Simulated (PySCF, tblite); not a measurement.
# C₂H₉FSeSi₂: geometry, infrared bands and NMR shifts

What infrared bands and NMR shifts should C₂H₉FSeSi₂ (`CC[SiH2][Se][SiH2]F`) show?

The runs use tblite 0.8.0 and PySCF 2.14.0, with density-fitted response routines of our own; the level of theory stands in each step. All values are computed, except where a source is named. Atoms count from 0, in the outputs and in this text.

## (1) Starting geometry

15 atoms, charge 0, multiplicity 1; geometry from: force field or distance geometry start.

Bonds of the start (Å): C0–C1 1.51, C1–Si2 1.89, Si2–Se3 2.25, Se3–Si4 2.29, Si4–F5 1.68, C0–H6 1.10, C0–H7 1.12, C0–H8 1.12, C1–H9 1.11, C1–H10 1.11, Si2–H11 1.48, Si2–H12 1.49, Si4–H13 1.48, Si4–H14 1.49.

## (2) Optimising the geometry with GFN2-xTB

What the job is given:

```
{"job": {"kind": "relax", "xc": "GFN2-xTB", "basis": "xTB"}, "charge": 0, "multiplicity": 1}
C     -2.758500     0.140100     0.016200
C     -1.671400    -0.732600    -0.575800
Si    -0.075500     0.019300     0.108700
Se     1.741700    -1.241500    -0.294900
Si     3.563900     0.138400    -0.269500
F      3.986900     0.592100     1.296800
H     -3.726800     0.030700    -0.502800
H     -2.832000    -0.087700     1.113200
H     -2.353200     1.179800    -0.050100
H     -1.808800    -1.779400    -0.225900
H     -1.670400    -0.703300    -1.687100
H      0.010500     1.340500    -0.556500
H     -0.349500     0.249000     1.555700
H      4.674100    -0.546100    -0.968400
H      3.264600     1.408700    -0.992800
```

The run is started by

```console
$ OMP_NUM_THREADS=1 python probes_run.py task.json out
```

The driver reads the jobs from task.json and runs them one after another.

The log of the run:

```text
step      E/eV     max force
  0    -553.42008    1.886
  1    -553.56519    1.200
  2    -553.65520    0.972
  3    -553.68157    0.609
  4    -553.71984    0.387
  5    -553.73615    0.385
  6    -553.76080    0.412
  7    -553.77571    0.370
  8    -553.79348    0.277
  9    -553.80679    0.287
 10    -553.81900    0.232
 11    -553.82736    0.279
 12    -553.83558    0.336
 13    -553.84523    0.333
 14    -553.85390    0.268
 15    -553.86043    0.249
 16    -553.86626    0.236
 17    -553.87159    0.187
 18    -553.87625    0.160
 19    -553.87918    0.117
 20    -553.88079    0.108
 21    -553.88219    0.139
 22    -553.88401    0.150
 23    -553.88624    0.131
 24    -553.88863    0.120
 25    -553.89102    0.122
 26    -553.89358    0.137
 27    -553.89652    0.132
 28    -553.89970    0.137
 29    -553.90236    0.131
 30    -553.90392    0.080
 31    -553.90480    0.072
 32    -553.90552    0.078
 33    -553.90627    0.076
 34    -553.90695    0.058
 35    -553.90754    0.068
 36    -553.90817    0.064
 37    -553.90903    0.083
 38    -553.91002    0.084
 39    -553.91075    0.067
 40    -553.91113    0.052
 41    -553.91139    0.049
 42    -553.91171    0.065
 43    -553.91211    0.060
 44    -553.91248    0.047
 45    -553.91276    0.038
 46    -553.91305    0.040
 47    -553.91344    0.056
 48    -553.91392    0.056
 49    -553.91436    0.052
 50    -553.91475    0.060
 51    -553.91517    0.063
 52    -553.91575    0.081
 53    -553.91643    0.080
 54    -553.91706    0.074
 55    -553.91756    0.062
 56    -553.91809    0.066
 57    -553.91876    0.062
 58    -553.91940    0.057
 59    -553.91992    0.054
 60    -553.92038    0.056
 61    -553.92089    0.065
 62    -553.92139    0.063
 63    -553.92170    0.037
 64    -553.92184    0.033
 65    -553.92193    0.027
 66    -553.92202    0.025
 67    -553.92215    0.024
 68    -553.92224    0.028
 69    -553.92234    0.029
 70    -553.92253    0.034
 71    -553.92287    0.043
 72    -553.92337    0.053
 73    -553.92387    0.051
 74    -553.92426    0.045
 75    -553.92462    0.056
 76    -553.92517    0.063
 77    -553.92612    0.080
 78    -553.92727    0.085
 79    -553.92792    0.085
 80    -553.92783    0.090
 81    -553.92857    0.030
 82    -553.92867    0.027
 83    -553.92898    0.038
 84    -553.92923    0.044
 85    -553.92952    0.036
 86    -553.92963    0.022
 87    -553.92967    0.016
 88    -553.92971    0.016
 89    -553.92978    0.027
 90    -553.92988    0.030
 91    -553.92996    0.023
 92    -553.93000    0.010
```

Relaxation path: (not every step is listed)

```tsv
step	energy from step 0 (eV)	largest force (eV/Å)
0	0.0000	1.8855
1	-0.1451	1.2004
2	-0.2351	0.9722
3	-0.2615	0.6094
4	-0.2998	0.3872
5	-0.3161	0.3849
6	-0.3407	0.4118
7	-0.3556	0.3704
8	-0.3734	0.2766
15	-0.4403	0.2485
22	-0.4639	0.1505
29	-0.4823	0.1315
36	-0.4881	0.0636
43	-0.4920	0.0604
50	-0.4947	0.0599
57	-0.4987	0.0616
64	-0.5018	0.0332
71	-0.5028	0.0434
78	-0.5072	0.0847
85	-0.5094	0.0364
87	-0.5096	0.0161
88	-0.5096	0.0161
89	-0.5097	0.0273
90	-0.5098	0.0296
91	-0.5099	0.0231
92	-0.5099	0.0097
```

Close pairs (by a distance rule), those that changed most:

```tsv
bond	before (Å)	after (Å)	change (Å)
Si4–F5	1.685	1.608	-0.077
Si2–Se3	2.248	2.313	+0.065
Si4–H14	1.492	1.451	-0.041
C0–H7	1.123	1.087	-0.036
Si4–H13	1.480	1.447	-0.033
C0–H8	1.118	1.087	-0.030
Se3–Si4	2.286	2.257	-0.029
Si2–H12	1.491	1.462	-0.029
```

The next job starts from the end point, and lists it.

## (3) Harmonic vibrations with GFN2-xTB

What the job is given:

```
{"job": {"kind": "ir", "xc": "GFN2-xTB", "basis": "xTB"}, "charge": 0, "multiplicity": 1}
C     -2.824667     0.135134     0.014809
C     -1.611469    -0.652007    -0.460093
Si     0.022389     0.116091     0.119839
Se     1.674125    -1.054587    -0.998949
Si     3.491422     0.133626    -0.383361
F      3.306769     0.577898     1.150897
H     -3.746127    -0.328785    -0.332452
H     -2.854135     0.179473     1.100771
H     -2.793011     1.154262    -0.363065
H     -1.679644    -1.679672    -0.097572
H     -1.619875    -0.711187    -1.550403
H      0.150851     1.522498    -0.269520
H      0.249402    -0.041070     1.555276
H      4.646133    -0.737212    -0.422251
H      3.583424     1.393527    -1.097147
```

The log of the run:

```text
mode    cm-1     km/mol
  1      21.1      3.75
  2      25.7      1.69
  3      51.8      1.46
  4      60.0      1.02
  5     114.8      2.74
  6     173.1      8.55
  7     222.1      0.37
  8     235.2      6.80
  9     372.6     78.57
 10     387.4     25.34
 11     433.8     30.07
 12     482.2     95.66
 13     550.3     10.50
 14     566.3     16.59
 15     674.6    448.53
 16     700.7    230.92
 17     716.6    108.18
 18     731.8     40.86
 19     737.2    366.19
 20     764.9    234.69
 21     818.5    269.54
 22     976.9     10.81
 23    1019.5     14.69
 24    1080.4     19.67
 25    1228.1      1.52
 26    1281.2      7.39
 27    1420.8      0.95
 28    1466.2      1.64
 29    1510.3      1.16
 30    1511.1      5.33
 31    2239.2    236.82
 32    2270.5    203.97
 33    2352.8    249.69
 34    2391.6    189.15
 35    2964.2     21.74
 36    2978.4     34.89
 37    3021.3     36.65
 38    3033.7     44.11
 39    3040.7     22.04
```

Which atoms move in the most intense modes:

```tsv
cm⁻¹	km/mol	atoms
675	448.5	H11 49 %, H12 39 %
701	230.9	H14 53 %, H13 36 %
737	366.2	H13 44 %, H14 42 %
765	234.7	H11 42 %, H12 42 %
818	269.5	F5 57 %, Si4 39 %
2239	236.8	H11 95 %
2270	204.0	H12 95 %
2353	249.7	H14 96 %
```

## (4) Nuclear shieldings: PBE0/pcSseg-1

The job, as its differences from that of step 3:

```diff
@@ -1,2 +1,2 @@
-{"job": {"kind": "ir", "xc": "GFN2-xTB", "basis": "xTB"}, "charge": 0, "multiplicity": 1}
+{"job": {"kind": "nmr", "xc": "PBE0", "basis": "pcSseg-1"}, "charge": 0, "multiplicity": 1}
 C     -2.824667     0.135134     0.014809
```

Method: GIAO PBE0/pcSseg-1 NMR shielding, non-relativistic, gas phase.

The log of the run:

```text
coarse grid: 58064 points
cycle   1  E = -3161.0222660580  dE = -7.144e-01  |g| = 8.769e-01  |ddm| = 3.524e+00
cycle   2  E = -3160.9616161345  dE =  6.065e-02  |g| = 9.488e-01  |ddm| = 1.117e+00
cycle   3  E = -3161.0962518203  dE = -1.346e-01  |g| = 2.117e-01  |ddm| = 7.590e-01
cycle   4  E = -3161.1024574592  dE = -6.206e-03  |g| = 3.706e-02  |ddm| = 1.481e-01
cycle   5  E = -3161.1026939713  dE = -2.365e-04  |g| = 1.334e-02  |ddm| = 4.244e-02
cycle   6  E = -3161.1027365935  dE = -4.262e-05  |g| = 1.737e-03  |ddm| = 1.252e-02
cycle   7  E = -3161.1027370040  dE = -4.105e-07  |g| = 6.477e-04  |ddm| = 1.960e-03
final grid: 119296 points
cycle   8  E = -3161.1027302207  dE =  5.346e-09  |g| = 7.302e-04  |ddm| = 1.535e-03
cycle   9  E = -3161.1027301574  dE =  6.323e-08  |g| = 8.721e-04  |ddm| = 1.535e-03
cycle  10  E = -3161.1027303677  dE = -2.103e-07  |g| = 5.819e-05  |ddm| = 8.525e-04
cycle  11  E = -3161.1027303685  dE = -7.972e-10  |g| = 6.380e-06  |ddm| = 6.118e-05
converged SCF energy = -3161.1027303685

GIAO shielding tensors (ppm)
atom      isotropic    diamagn.    paramagn.     s11        s22        s33       span
  0 C      176.057     245.620     -69.564    167.933    171.008    189.229     21.295
  1 C      176.856     254.536     -77.680    168.250    171.827    190.491     22.241
  2 Si     375.635     881.678    -506.043    345.791    364.701    416.412     70.621
  3 Se    2272.814    3006.967    -734.153   1924.084   2349.107   2545.250    621.165
  4 Si     333.977     877.957    -543.980    272.334    339.675    389.922    117.588
  5 F      372.034     471.703     -99.669    331.990    365.281    418.831     86.841
  6 H       30.138      27.130       3.008     24.747     27.447     38.219     13.472
  7 H       30.674      29.338       1.336     25.865     28.995     37.163     11.297
  8 H       30.652      29.445       1.207     25.756     29.191     37.009     11.252
  9 H       30.496      32.171      -1.675     24.818     30.790     35.879     11.061
 10 H       30.564      32.371      -1.807     24.636     31.425     35.629     10.993
 11 H       26.749      31.490      -4.741     22.238     26.089     31.919      9.681
 12 H       26.711      31.086      -4.375     21.744     26.354     32.035     10.291
 13 H       25.923      26.948      -1.025     21.543     23.594     32.633     11.090
 14 H       25.757      28.201      -2.444     21.300     24.002     31.968     10.668
```

Run time: 46 s. Hardware: 1 thread of Arm Neoverse N1, shared host; peak memory 0.87 GiB.

The references, computed at this level on geometries of the same kind, shield at (ppm): 1H TMS 31.72, 13C TMS 186.9, 29Si TMS 349.2, 19F CFCl3 170.9, 77Se Me2Se 1758. Their shielding less the atom's gives the shift. The references are single molecules in the gas phase, so shifts against H2O, NH3, PH3, H3PO4 or CFCl3 are not on the usual liquid scales and can be off by tens of ppm. Atoms listed in one row are averaged.

```tsv
atoms	environment	σ (ppm)	δ (ppm)
C0	methyl carbon	176.1	10.9
C1	sp3 CH2 bonded to Si	176.9	10.1
H13, H14	hydrogen on a silicon bonded to F, Se	25.84	5.88
H11, H12	hydrogen on a silicon bonded to C, Se	26.73	4.99
H6, H7, H8	hydrogen on a methyl carbon	30.49	1.23
H9, H10	hydrogen on an sp3 CH2 bonded to Si	30.53	1.19
Si4	silicon bonded to F, Se, 2 H	334.0	15.2
Si2	silicon bonded to C, Se, 2 H	375.6	-26.5
Se3	selenium bonded to 2 Si	2273	-515
F5	fluorine bonded to Si	372.0	-201.1
```

Charges from the same density, by scheme (e):

```tsv
atoms	Mulliken	IAO	Hirshfeld	ESP fit
C0	-0.29	-0.41	-0.11	-0.45
C1	-0.57	-0.53	-0.15	0.14
Si2	0.66	0.65	0.31	0.11
Se3	-0.65	-0.37	-0.15	-0.35
Si4	0.93	0.96	0.38	0.57
F5	-0.43	-0.54	-0.20	-0.28
```

Mayer bond orders: C0–C1 1.05, C1–Si2 0.93, Si2–Se3 0.87, Se3–Si4 0.99, Si4–F5 0.90.

## (5) Outcome

```
                                                              quantity                       value
                             strongest single infrared mode (GFN2-xTB)        675 cm⁻¹, 449 km/mol
                                          zero-point energy (GFN2-xTB)               63.8 kcal/mol
                                13C shifts against TMS (PBE0/pcSseg-1)              10.9, 10.1 ppm
1H shifts against TMS (PBE0/pcSseg-1, means over atoms taken as alike)  5.88, 4.99, 1.23, 1.19 ppm
                               29Si shifts against TMS (PBE0/pcSseg-1)             15.2, -26.5 ppm
                             77Se shifts against Me2Se (PBE0/pcSseg-1)                    -515 ppm
                              19F shifts against CFCl3 (PBE0/pcSseg-1)                  -201.1 ppm
```

**Reading.** The optimisation took 92 steps and gained 0.510 eV; among the close pairs (by a distance rule), Si4–F5 changed most, from 1.685 to 1.608 Å. No mode is imaginary among the 39: a minimum at this level. The strongest single mode, at 675 cm⁻¹, moves mainly H11 and H12. GFN2-xTB is a fitted tight-binding method: band positions and strengths are rough. Its intensities can rank the bands wrongly. At PBE0/pcSseg-1: The widest tensor belongs to Se3: span 621 ppm, with a paramagnetic part of -734 ppm. Spin-orbit coupling is left out, which matters for shieldings and couplings at and beside the heavy atoms.
